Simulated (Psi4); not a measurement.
# ClFSb (SMILES [F][Sb][Cl]): UBP86/def2-TZVP (core potential, sweep point 3)

What is the vertical ionisation energy of ClFSb at UBP86/def2-TZVP (core potential, sweep point 3)? 

Program for the calculation: Psi4 1.11.

### 1 Starting point

The species is ClFSb (3 atoms), typed as a doublet with charge 0. SMILES: `[F][Sb][Cl]`. Geometry: relaxed at PBE0-D4/def2-TZVP.

Bond lengths: F1–Sb2 1.911 Å, Sb2–Cl3 2.329 Å. Angles: F1–Sb2–Cl3 96.7°.

### 2 The energy at UBP86/def2-TZVP (core potential, sweep point 3)

Input file calc.inp:

```
memory 1600 mb

molecule m {
  0 2
  F     -0.878700     1.231800    -0.347600
  Sb    -0.600900    -0.658300    -0.367200
  Cl     1.468700    -0.638200     0.701500
  symmetry c1
}

set {
  basis def2-TZVP
  reference uks
  puream true
  scf_type pk
  dft_radial_points 99
  dft_spherical_points 590
  maxiter 150
}

e_tot, wfn = energy("bp86", return_wfn=True)
print_variables()
```

Run with:

```bash
$ psi4 -n 1 calc.inp calc.out
```

calc.out, cut to the lines that bear on the results:

```text
[...]
    !!!  WARNING: ECP capability is in beta. Please check occupations closely.  !!!
[...]
  Running in c1 symmetry.
[...]
  Nuclear repulsion =  171.629092797369196
[...]
  Multiplicity = 2
[...]
  Nalpha       = 25
  Nbeta        = 24
[...]
    Number of basis functions: 118
[...]
   @UKS iter   1:  -800.03897915763923   -9.04394e-01   9.04372e-03 DIIS/ADIIS
[...]
   @UKS iter   9:  -800.58437190412508   -2.04137e-06   2.86856e-06 DIIS
[...]
   @S^2 Expected:                7.500000000E-01
[...]
 Multipole Moments:
 ------------------------------------------------------------------------------------
     Multipole            Electronic (a.u.)      Nuclear  (a.u.)        Total (a.u.)
 ------------------------------------------------------------------------------------
 L = 1.  Multiply by 2.5417464519 to convert [e a0] to [Debye]
 Dipole X            :        -30.6697559           30.0452313           -0.6245247
 Dipole Y            :        -14.2919775           13.4444809           -0.8474966
 Dipole Z            :         -0.0000011           -0.0000000           -0.0000011
 Magnitude           :                                                    1.0527495
[...]
```

Run time: 9 s. Hardware: 1 thread of Intel Xeon 6975P-C (Granite Rapids), shared host; peak memory 0.71 GiB.

### 3 The singlet cation, same level

Input file job.dat:

```
memory 1600 MB

molecule {
  1 1
  F     -0.878700     1.231800    -0.347600
  Sb    -0.600900    -0.658300    -0.367200
  Cl     1.468700    -0.638200     0.701500
  symmetry c1
}

set {
  basis def2-TZVP
  reference rks
  puream true
  scf_type pk
  dft_radial_points 99
  dft_spherical_points 590
}

result, w = energy('bp86', return_wfn=True)
print_variables()
```

Run with:

```bash
$ psi4 job.dat job.out -n 1
```

job.out, cut to the lines that bear on the results:

```text
[...]
    !!!  WARNING: ECP capability is in beta. Please check occupations closely.  !!!
[...]
  Running in c1 symmetry.
[...]
  Nuclear repulsion =  171.629092797369196
[...]
  Multiplicity = 1
[...]
  Nalpha       = 24
  Nbeta        = 24
[...]
    Number of basis functions: 118
[...]
   @RKS iter   1:  -799.76127167820300   -6.26687e-01   8.79603e-03 DIIS/ADIIS
[...]
   @RKS iter  11:  -800.27555547150553   -1.38700e-08   2.63397e-07 DIIS
[...]
 Multipole Moments:
 ------------------------------------------------------------------------------------
     Multipole            Electronic (a.u.)      Nuclear  (a.u.)        Total (a.u.)
 ------------------------------------------------------------------------------------
 L = 1.  Multiply by 2.5417464519 to convert [e a0] to [Debye]
 Dipole X            :        -30.5155019           30.0452313           -0.4702707
 Dipole Y            :        -14.4838472           13.4444809           -1.0393663
 Dipole Z            :          0.0000044           -0.0000000            0.0000044
 Magnitude           :                                                    1.1408053
[...]
```

Wall time 7.5 s (1 thread of Intel Xeon 6975P-C (Granite Rapids), shared host); peak memory 0.71 GiB.

### 4 Summary of results

At UBP86/def2-TZVP (core potential, sweep point 3):

| quantity | value |
| --- | --- |
| doublet ClFSb: total energy | -800.58437 Eh |
| doublet ClFSb: dipole moment | 2.68 D |
| doublet ClFSb: HOMO energy (highest over α and β) | -5.21 eV |
| doublet ClFSb: LUMO energy (lowest over α and β) | -4.09 eV |
| doublet ClFSb: ⟨S²⟩ | 0.752 |
| singlet cation: total energy | -800.27556 Eh |
| singlet cation: HOMO energy | -14.23 eV |
| singlet cation: LUMO energy | -11.56 eV |
| singlet cation: HOMO–LUMO gap | 2.67 eV |
| vertical ionisation energy (to the singlet cation) | 8.403 eV |

What this shows: Removing an electron at fixed nuclei costs 8.40 eV (811 kJ/mol). −ε(HOMO) before ionisation, 5.21 eV, is 3.20 eV below this ionisation energy.
